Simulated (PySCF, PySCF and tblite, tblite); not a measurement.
# C₇H₇FS: telling isomers apart by computed NMR, part 4 of 4

PySCF and tblite. Atoms count from 0.

### Step 16. Shieldings, isomer B, conformer 1: wB97X/pcSseg-1

The job: settings as JSON, then the geometry in Å.

```
{"job": {"xc": "wB97X", "basis": "pcSseg-1", "kind": "nmr", "pop": false}, "charge": 0, "multiplicity": 1}
C      2.883560    -0.609778     0.170974
S      1.959306     0.878077     0.625757
C      0.300492     0.481715     0.232239
C     -0.644854     1.480678     0.490308
C     -1.985928     1.273778     0.216794
C     -2.421639     0.067706    -0.320587
C     -1.471251    -0.905252    -0.567649
F     -1.863940    -2.073885    -1.084149
C     -0.123548    -0.730796    -0.305941
H      2.799051    -0.825625    -0.892483
H      3.921227    -0.385716     0.407466
H      2.564448    -1.473745     0.750971
H     -0.317526     2.425168     0.909104
H     -2.703585     2.059738     0.423500
H     -3.464552    -0.114841    -0.541875
H      0.561139    -1.538277    -0.525841
```

Log:

```text
coarse grid: 14656 points
cycle   1  E = -768.6912501232  dE =  1.981e+00  |g| = 5.366e-01  |ddm| = 3.944e+00
cycle   2  E = -768.7177239590  dE = -2.647e-02  |g| = 5.084e-01  |ddm| = 9.173e-01
cycle   3  E = -768.7580937778  dE = -4.037e-02  |g| = 6.433e-02  |ddm| = 4.140e-01
cycle   4  E = -768.7589470984  dE = -8.533e-04  |g| = 2.537e-02  |ddm| = 1.010e-01
cycle   5  E = -768.7590989944  dE = -1.519e-04  |g| = 6.374e-03  |ddm| = 3.858e-02
cycle   6  E = -768.7591097478  dE = -1.075e-05  |g| = 1.266e-03  |ddm| = 1.001e-02
cycle   7  E = -768.7591106618  dE = -9.140e-07  |g| = 7.936e-04  |ddm| = 3.508e-03
final grid: 139416 points
cycle   8  E = -768.8314049391  dE = -1.347e-04  |g| = 5.590e-03  |ddm| = 6.273e-02
cycle   9  E = -768.8314070600  dE = -2.121e-06  |g| = 5.179e-03  |ddm| = 1.093e-02
cycle  10  E = -768.8314106653  dE = -3.605e-06  |g| = 6.222e-04  |ddm| = 3.784e-03
cycle  11  E = -768.8314107621  dE = -9.686e-08  |g| = 2.191e-04  |ddm| = 1.034e-03
cycle  12  E = -768.8314107756  dE = -1.348e-08  |g| = 5.375e-05  |ddm| = 3.254e-04
cycle  13  E = -768.8314107777  dE = -2.033e-09  |g| = 2.241e-05  |ddm| = 1.497e-04
cycle  14  E = -768.8314107781  dE = -3.943e-10  |g| = 1.013e-05  |ddm| = 6.903e-05
converged SCF energy = -768.8314107781

GIAO shielding tensors (ppm)
atom      isotropic    diamagn.    paramagn.     s11        s22        s33       span
  0 C      172.499     250.565     -78.065    163.996    167.458    186.044     22.048
  1 S      512.988    1056.777    -543.789    352.620    425.575    760.770    408.150
  2 C       36.506     261.655    -225.149    -55.051      5.880    158.688    213.739
  3 C       61.602     252.263    -190.662    -41.537     57.086    169.256    210.793
  4 C       50.327     256.245    -205.918    -61.595     35.368    177.206    238.802
  5 C       72.028     258.598    -186.570    -12.463     58.314    170.232    182.695
  6 C       14.717     250.985    -236.268    -78.217     34.642     87.726    165.942
  7 F      300.447     476.555    -176.108    227.714    309.507    364.120    136.406
  8 C       74.551     256.515    -181.964    -10.461     63.848    170.267    180.729
  9 H       29.414      30.810      -1.395     24.858     26.879     36.506     11.648
 10 H       29.562      27.558       2.003     23.977     26.740     37.968     13.991
 11 H       29.413      30.812      -1.399     24.855     26.879     36.504     11.648
 12 H       24.514      31.727      -7.213     19.991     23.961     29.589      9.598
 13 H       24.140      29.325      -5.185     20.727     25.108     26.585      5.858
 14 H       24.674      29.131      -4.458     21.097     25.697     27.226      6.129
 15 H       24.949      34.274      -9.325     19.842     23.694     31.312     11.469
```

Run time: 57 s. Hardware: 1 thread of Intel Xeon at 2.70GHz, shared host; peak memory 1 GiB.

This run: HOMO -8.44 eV, LUMO 1.52 eV; dipole 0.79 D.

### Step 17. Single-point energy, isomer B, conformer 1: HF/def2-SVP

Changed since step 16:

```diff
@@ -1,2 +1,2 @@
-{"job": {"xc": "wB97X", "basis": "pcSseg-1", "kind": "nmr", "pop": false}, "charge": 0, "multiplicity": 1}
+{"job": {"xc": "HF", "basis": "def2-SVP", "kind": "sp"}, "charge": 0, "multiplicity": 1}
 C      2.883560    -0.609778     0.170974
```

Log:

```text
final grid: 139416 points
cycle   1  E = -765.5660958029  dE =  2.442e+00  |g| = 6.747e-01  |ddm| = 4.484e+00
cycle   2  E = -765.6807446108  dE = -1.146e-01  |g| = 3.306e-01  |ddm| = 1.097e+00
cycle   3  E = -765.7037482480  dE = -2.300e-02  |g| = 8.987e-02  |ddm| = 4.596e-01
cycle   4  E = -765.7062885645  dE = -2.540e-03  |g| = 1.987e-02  |ddm| = 1.692e-01
cycle   5  E = -765.7064208215  dE = -1.323e-04  |g| = 5.487e-03  |ddm| = 3.360e-02
cycle   6  E = -765.7064367771  dE = -1.596e-05  |g| = 2.113e-03  |ddm| = 1.223e-02
cycle   7  E = -765.7064394737  dE = -2.697e-06  |g| = 7.075e-04  |ddm| = 5.870e-03
cycle   8  E = -765.7064397420  dE = -2.683e-07  |g| = 2.132e-04  |ddm| = 1.733e-03
cycle   9  E = -765.7064397712  dE = -2.917e-08  |g| = 5.615e-05  |ddm| = 6.480e-04
cycle  10  E = -765.7064397731  dE = -1.895e-09  |g| = 2.983e-05  |ddm| = 1.372e-04
cycle  11  E = -765.7064397737  dE = -5.996e-10  |g| = 1.128e-05  |ddm| = 6.692e-05
converged SCF energy = -765.7064397737
```

Wall time 4.7 s (1 thread of Intel Xeon at 2.70GHz, shared host); peak memory 0.51 GiB.

Key values: HOMO -8.36 eV, LUMO 3.20 eV; dipole 0.86 D.

### Step 18. Shieldings, isomer B, conformer 2: wB97X/pcSseg-1

The job: settings as JSON, then the geometry in Å.

```
{"job": {"xc": "wB97X", "basis": "pcSseg-1", "kind": "nmr", "pop": false}, "charge": 0, "multiplicity": 1}
C      2.957283    -0.063026    -0.161613
S      1.789417    -1.088246     0.765975
C      0.220665    -0.435819     0.341943
C      0.002099     0.632623    -0.526865
C     -1.288327     1.069834    -0.793073
C     -2.385084     0.457164    -0.204389
C     -2.145748    -0.602483     0.655278
F     -3.186392    -1.208202     1.234110
C     -0.876037    -1.061459     0.941375
H      2.804750    -0.150802    -1.235813
H      2.900171     0.982194     0.136932
H      3.941203    -0.451975     0.091014
H      0.834104     1.134317    -1.004348
H     -1.438524     1.902478    -1.471275
H     -3.396751     0.785683    -0.401272
H     -0.740429    -1.893337     1.620610
```

Log:

```text
coarse grid: 14656 points
cycle   1  E = -768.6928306340  dE =  1.978e+00  |g| = 5.332e-01  |ddm| = 3.941e+00
cycle   2  E = -768.7209324235  dE = -2.810e-02  |g| = 4.977e-01  |ddm| = 8.988e-01
cycle   3  E = -768.7586152854  dE = -3.768e-02  |g| = 6.538e-02  |ddm| = 3.906e-01
cycle   4  E = -768.7594438846  dE = -8.286e-04  |g| = 2.646e-02  |ddm| = 1.035e-01
cycle   5  E = -768.7596063231  dE = -1.624e-04  |g| = 6.597e-03  |ddm| = 3.953e-02
cycle   6  E = -768.7596179950  dE = -1.167e-05  |g| = 1.170e-03  |ddm| = 1.041e-02
cycle   7  E = -768.7596188943  dE = -8.993e-07  |g| = 5.770e-04  |ddm| = 3.384e-03
final grid: 139416 points
cycle   8  E = -768.8310349476  dE = -1.458e-04  |g| = 5.916e-03  |ddm| = 6.369e-02
cycle   9  E = -768.8310371343  dE = -2.187e-06  |g| = 5.504e-03  |ddm| = 1.106e-02
cycle  10  E = -768.8310411376  dE = -4.003e-06  |g| = 6.329e-04  |ddm| = 3.869e-03
cycle  11  E = -768.8310412435  dE = -1.060e-07  |g| = 2.208e-04  |ddm| = 1.069e-03
cycle  12  E = -768.8310412579  dE = -1.437e-08  |g| = 5.839e-05  |ddm| = 3.369e-04
cycle  13  E = -768.8310412603  dE = -2.360e-09  |g| = 2.259e-05  |ddm| = 1.567e-04
cycle  14  E = -768.8310412607  dE = -4.197e-10  |g| = 1.148e-05  |ddm| = 7.046e-05
converged SCF energy = -768.8310412607

GIAO shielding tensors (ppm)
atom      isotropic    diamagn.    paramagn.     s11        s22        s33       span
  0 C      172.258     250.526     -78.268    164.048    166.958    185.767     21.719
  1 S      511.542    1056.841    -545.299    352.574    419.762    762.292    409.718
  2 C       36.675     262.100    -225.425    -55.266      6.213    159.077    214.343
  3 C       67.506     254.505    -186.999    -36.586     57.725    181.380    217.966
  4 C       49.983     255.755    -205.772    -63.192     35.737    177.404    240.596
  5 C       71.172     258.311    -187.139    -14.266     57.549    170.231    184.497
  6 C       15.372     254.227    -238.855    -76.253     33.718     88.650    164.903
  7 F      301.587     476.588    -175.001    229.118    308.713    366.930    137.812
  8 C       69.744     254.578    -184.834    -13.351     63.093    159.489    172.840
  9 H       29.397      30.963      -1.565     24.775     26.849     36.568     11.793
 10 H       29.403      30.971      -1.568     24.785     26.860     36.564     11.780
 11 H       29.567      27.654       1.913     24.027     26.745     37.928     13.901
 12 H       24.991      35.140     -10.149     19.978     24.122     30.871     10.893
 13 H       24.091      30.818      -6.727     20.566     24.726     26.979      6.412
 14 H       24.649      28.842      -4.192     21.106     25.727     27.115      6.008
 15 H       24.467      30.788      -6.321     19.785     23.732     29.884     10.099
```

It took 59 s on 1 thread of Intel Xeon at 2.70GHz, shared host; peak memory 1 GiB.

In short: HOMO -8.47 eV, LUMO 1.46 eV; dipole 2.89 D.

### Step 19. Single-point energy, isomer B, conformer 2: HF/def2-SVP

Changed since step 18:

```diff
@@ -1,2 +1,2 @@
-{"job": {"xc": "wB97X", "basis": "pcSseg-1", "kind": "nmr", "pop": false}, "charge": 0, "multiplicity": 1}
+{"job": {"xc": "HF", "basis": "def2-SVP", "kind": "sp"}, "charge": 0, "multiplicity": 1}
 C      2.957283    -0.063026    -0.161613
```

Log:

```text
final grid: 139416 points
cycle   1  E = -765.5665231117  dE =  2.440e+00  |g| = 6.729e-01  |ddm| = 4.489e+00
cycle   2  E = -765.6818937995  dE = -1.154e-01  |g| = 3.228e-01  |ddm| = 1.087e+00
cycle   3  E = -765.7035941553  dE = -2.170e-02  |g| = 8.738e-02  |ddm| = 4.411e-01
cycle   4  E = -765.7059691560  dE = -2.375e-03  |g| = 1.855e-02  |ddm| = 1.671e-01
cycle   5  E = -765.7060828534  dE = -1.137e-04  |g| = 5.598e-03  |ddm| = 3.244e-02
cycle   6  E = -765.7060985450  dE = -1.569e-05  |g| = 2.157e-03  |ddm| = 1.239e-02
cycle   7  E = -765.7061013145  dE = -2.769e-06  |g| = 7.413e-04  |ddm| = 5.488e-03
cycle   8  E = -765.7061016111  dE = -2.966e-07  |g| = 2.202e-04  |ddm| = 1.831e-03
cycle   9  E = -765.7061016416  dE = -3.045e-08  |g| = 5.734e-05  |ddm| = 6.714e-04
cycle  10  E = -765.7061016435  dE = -1.853e-09  |g| = 2.845e-05  |ddm| = 1.426e-04
cycle  11  E = -765.7061016440  dE = -5.230e-10  |g| = 1.035e-05  |ddm| = 6.511e-05
converged SCF energy = -765.7061016440
```

It took 4.9 s on 1 thread of Intel Xeon at 2.70GHz, shared host; peak memory 0.57 GiB.

This run: HOMO -8.39 eV, LUMO 3.13 eV; dipole 3.16 D.

### Step 20. Boltzmann average, isomer B: properties at wB97X/pcSseg-1

The job: settings as JSON, then the geometry in Å.

```
{"job": {"study": "conf", "smiles": "CSc1cccc(F)c1", "search": {"seed": 442, "n_embed": 60, "ff_keep": 14, "window": 2.5, "nmax": 4, "temps": [250, 298.15, 350], "t_ref": 298.15, "order": 0.001}, "level": {"nmr": {"xc": "wB97X", "basis": "pcSseg-1"}, "sp": {"xc": "HF", "basis": "def2-SVP"}, "alter": {"geometry": "GFN1-xTB"}, "change": "wB97X/pcSseg-1; energies HF/def2-SVP; GFN1-xTB geometries"}, "kind": "conf"}, "charge": 0, "multiplicity": 1}
C      2.883560    -0.609778     0.170974
S      1.959306     0.878077     0.625757
C      0.300492     0.481715     0.232239
C     -0.644854     1.480678     0.490308
C     -1.985928     1.273778     0.216794
C     -2.421639     0.067706    -0.320587
C     -1.471251    -0.905252    -0.567649
F     -1.863940    -2.073885    -1.084149
C     -0.123548    -0.730796    -0.305941
H      2.799051    -0.825625    -0.892483
H      3.921227    -0.385716     0.407466
H      2.564448    -1.473745     0.750971
H     -0.317526     2.425168     0.909104
H     -2.703585     2.059738     0.423500
H     -3.464552    -0.114841    -0.541875
H      0.561139    -1.538277    -0.525841
```

Log:

```text
conformer  sym    E(xTB)   E(DFT)   G(298.15 K)  weight  dipole/D
    1     Cs      0.000    0.000    0.000   0.6070    0.856
    2     Cs      0.299    0.255    0.258   0.3930    3.164

mean shielding (ppm) by class
class atoms           250 K   298.15 K      350 K
  0 C  0            172.409    172.404    172.401
  1 S  1             512.45     512.42    512.397
  2 C  2             36.569     36.572     36.575
  3 C  3             63.802     63.922     64.016
  4 C  4             50.198     50.191     50.186
  5 C  5             71.709     71.691     71.678
  6 C  6             14.961     14.974     14.985
  7 F  7            300.872    300.895    300.913
  8 C  8              72.76     72.662     72.586
  9 H  9,10,11        29.46      29.46      29.46
 10 H  12            24.692     24.701     24.709
 11 H  13            24.122     24.121      24.12
 12 H  14            24.664     24.664     24.664
 13 H  15            24.769      24.76     24.752
```

It took 2.1 min on 1 thread of Intel Xeon at 2.70GHz, shared host. This counts the runs that the step sums up.

Against the first level, at 298 K (shieldings, ppm; largest changes first):

```
       atoms  KT2/pcSseg-1 in methanol  wB97X/pcSseg-1  change
          F7                     276.6           300.9   +24.3
          S1                       488             512     +24
          C4                      60.5            50.2   -10.3
          C2                      45.4            36.6    -8.8
          C5                      79.8            71.7    -8.1
          C8                      80.1            72.7    -7.4
          C3                      71.0            63.9    -7.1
          C6                      21.5            15.0    -6.5
          C0                     167.3           172.4    +5.1
H9, H10, H11                     28.98           29.46   +0.48
```

Weights: from B3LYP/def2-SVP in methanol energies 1: 58 %, 2: 42 %; from HF/def2-SVP energies 1: 61 %, 2: 39 % (with a dispersion term where the level has one and the same thermal terms, so they don't follow from the SCF energies alone). Times: 2.6 min and 2.1 min.

### Step 21. Assigning the signals

The job: settings as JSON, then the geometry in Å.

```
{"job": {"study": "set", "relation": "regioisomers", "members": [{"smiles": "[CH3:1][S:2][c:3]1[cH:4][cH:5][c:6]([F:7])[cH:8][cH:9]1"}, {"smiles": "[CH3:1][S:2][c:3]1[cH:4][cH:5][cH:6][c:7]([F:8])[cH:9]1"}, {"smiles": "[CH3:1][S:2][c:3]1[cH:4][cH:5][cH:6][cH:7][c:8]1[F:9]"}], "charge": 0, "search": {"seed": 442, "n_embed": 60, "ff_keep": 14, "window": 2.5, "nmax": 4, "temps": [250, 298.15, 350], "t_ref": 298.15, "order": 0.001}, "level": {"nmr": {"xc": "KT2", "basis": "pcSseg-1", "solvent": "methanol"}, "sp": {"xc": "B3LYP", "basis": "def2-SVP", "solvent": "methanol"}}, "dp4": {"C": [2.5, 10], "H": [0.15, 10]}, "second_levels": [{"nmr": {"xc": "wB97X", "basis": "pcSseg-1"}, "wide": true, "sp": {"xc": "HF", "basis": "def2-SVP"}, "alter": {"geometry": "GFN1-xTB"}, "change": "wB97X/pcSseg-1; energies HF/def2-SVP; GFN1-xTB geometries"}], "kind": "set"}, "charge": 0, "multiplicity": 1}
C      2.895598     0.648438    -0.032703
S      2.033477    -0.947338     0.043733
C      0.322129    -0.514238     0.024283
C     -0.150282     0.790102    -0.035561
C     -1.512901     1.032583    -0.046378
C     -2.389002    -0.034069     0.001405
F     -3.718239     0.205510    -0.010174
C     -1.938826    -1.342440     0.060743
C     -0.580042    -1.576559     0.072840
H      2.647837     1.247875     0.838377
H      2.644526     1.163954    -0.955028
H      3.953796     0.406338    -0.022992
H      0.525971     1.628158    -0.074485
H     -1.894447     2.040332    -0.091507
H     -2.647238    -2.154443     0.096215
H     -0.199954    -2.585258     0.119823
```

Log:

```text
isomer  G rel   conformers  SMILES
A     1.187      1   CSc1ccc(F)cc1
B     0.000      2   CSc1cccc(F)c1
C     2.697      1   CSc1ccccc1F

signals of isomer B at the second level: probabilities [0.0, 1.0, 0.0]
```

The 3 candidates (regioisomers), with energies and dipoles from their ensembles above, at 298 K; shieldings at KT2/pcSseg-1 in methanol:

| isomer | SMILES | conformers | ΔE | ΔG | μ rms (D) |
| --- | --- | --- | --- | --- | --- |
| A | CSc1ccc(F)cc1 | 1 | 0.88 | 1.19 | 2.56 |
| B | CSc1cccc(F)c1 | 2 | 0.00 | 0.00 | 2.48 |
| C | CSc1ccccc1F | 1 | 2.79 | 2.70 | 1.25 |

Energies in kcal/mol.

The signals of isomer B, computed at a second level (wB97X/pcSseg-1 on GFN1-xTB geometries), stand in for a spectrum. The test takes 7 C values, 7 H values (hydrogens on carbon alone). Each candidate's shieldings are matched to them as sorted lists by a straight-line fit, or by a shift alone where signals are few or close (slope 1; a small slope inflates the errors), and the errors are weighed by Student-t tails (C: width 2.5 ppm, H: width 0.15 ppm).

```
candidate  C slope  C mean error  C largest  H slope  H mean error  H largest   P(C)  P(H)  P(all)
        A     0.87           5.1        8.8     0.93          0.13       0.40    0.0   0.1     0.0
        B     0.91           2.1        4.9     0.90          0.01       0.02  100.0  98.9   100.0
        C     0.84           7.8       18.1     0.90          0.09       0.29    0.0   1.0     0.0
```

Errors in ppm, probabilities in per cent.

### Step 22. What came out

This closing draws on all 4 parts.

| quantity | value |
| --- | --- |
| conformers, isomer A | 1; the first in weight is no. 1 (Cs), 100 % at 298 K |
| root-mean-square dipole, isomer A | 2.56 D |
| averaged 13C shifts, isomer A (KT2/pcSseg-1 in methanol) | 161.7, 133.6, 120.1, 112.8, 19.3 ppm |
| averaged 1H shifts, isomer A (KT2/pcSseg-1 in methanol) | 7.20, 7.14, 2.58 ppm |
| conformers, isomer B | 2; the first in weight is no. 1 (Cs), 58 % at 298 K |
| root-mean-square dipole, isomer B | 2.48 D |
| averaged 13C shifts, isomer B (KT2/pcSseg-1 in methanol) | 165.0, 141.1, 126.0, 115.4, 106.7, 106.4, 19.2 ppm |
| averaged 1H shifts, isomer B (KT2/pcSseg-1 in methanol) | 7.42, 6.95, 6.88, 6.85, 2.61 ppm |
| conformers, isomer C | 1; the first in weight is no. 1 (C1), 100 % at 298 K |
| root-mean-square dipole, isomer C | 1.25 D |
| averaged 13C shifts, isomer C (KT2/pcSseg-1 in methanol) | 162.8, 125.3, 124.6, 122.6, 120.2, 114.7, 23.5 ppm |
| averaged 1H shifts, isomer C (KT2/pcSseg-1 in methanol) | 7.37, 7.23, 7.22, 7.16, 2.83 ppm |
| lowest in free energy | isomer B |
| signals of B (wB97X/pcSseg-1 on GFN1-xTB geometries) | best fit B, 100 % |

In words: The search found one conformer for isomer A in the window, so the averages are its own values. At 298 K conformer 1 holds 58 % of the ensemble for isomer B (60 % at 250 K, 57 % at 350 K). Among conformers of isomer B over 5 %, C3 differs by 4.4 ppm, while the average moves by 0.1 ppm from 250 to 350 K. The search found one conformer for isomer C in the window, so the averages are its own values. Going from KT2/pcSseg-1 in methanol to wB97X/pcSseg-1 moves F7 of isomer B most, by 24.3 ppm of raw shielding (the geometries differ too); the energies behind both averages, dispersion terms included where typed, rank the same conformer first. The test names the right isomer, B, with 100 %. The stand-in spectrum is computed, so it shares conformers and some errors with the candidates; a measured one would test harder.
